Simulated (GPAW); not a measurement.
EuMo:

```
Eu Mo
1.0
     3.53145    0.00000    0.00000
     0.00000    3.53145    0.00000
     0.00000    0.00000    3.53145
Eu Mo
1 1
Cartesian
  1.7657 1.7657 1.7657
  0.0000 0.0000 0.0000
```

The cell was built by a generator and needn't be a form met in nature.

Base run:

| Item | Value |
| --- | --- |
| Program | GPAW 26.7.0 |
| Functional | r2SCAN |
| Potentials or basis | GPAW PAW data sets (gpaw-data 1.2.1) |
| Cutoff | 800 eV |
| Basis | pw |
| k mesh | 6 × 6 × 6 |
| Occupations | fermi-dirac, width 0.05 eV |
| Spin | no spin polarisation |

Its results: band gap on the k mesh none (metal or under the smearing width); pressure -10.0 GPa.

Q: The run is repeated on the same cell with these changes: spin from no spin polarisation to collinear spin, ferromagnetic start. What comes out?

A: Band gap on the k mesh none (metal or under the smearing width); pressure 6.3 GPa; net moment 9.06 μB per cell; site moments Eu +6.54; Mo +1.67 μB.

Caveats: one-centre terms of the f shell are cut off; the PAW data sets were made with another functional, which shifts forces and pressure a little; without U or exact exchange the f levels are misplaced, which can close gaps and shift moments and volumes; spin-orbit coupling is left out, which moves the levels of the heavy elements (some runs).

Cost: of two timed runs behind this (r2SCAN single point; inputs of 2 atoms), the shorter needed 99 s of wall time and the longer 5 min, on one thread of Arm Neoverse V2. The hosts were shared with other jobs.
